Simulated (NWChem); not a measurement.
## Atomisation of oxalic acid (C$_{2}$H$_{2}$O$_{4}$)

```xyz
8

O      1.0319    -1.4323    -0.0112
C      0.7642    -0.1140     0.0008
O      1.5931     0.7693     0.0117
C     -0.7642     0.1140     0.0008
O     -1.0319     1.4323    -0.0112
O     -1.5931    -0.7693     0.0117
H      2.0117    -1.5038    -0.0088
H     -2.0117     1.5038    -0.0088
```
Charge 0, spin multiplicity 1.

Program: NWChem. All single points use one geometry, from PBE/def2-SVP, a minimum by its harmonic frequencies. It is one conformer; others weren't searched.

Basis set: def2-TZVP. The atomisation energy is electronic alone: no zero-point, thermal, spin-orbit or counterpoise terms. No value is extrapolated to the basis-set limit. Free atoms are single determinants with multiplicities O 3, C 3, H 2.

B3LYP has NWChem's definition, with VWN1-RPA local correlation. The stability of the SCF solutions was not checked.

One of these methods gave an atomisation energy of 878.1 kcal/mol. Which?
(A) BLYP
(B) PBE0
(C) LDA (SVWN5)
(D) B3LYP

B, PBE0. The others give 1068.4 (LDA (SVWN5)), 885.5 (BLYP), 867.4 (B3LYP).
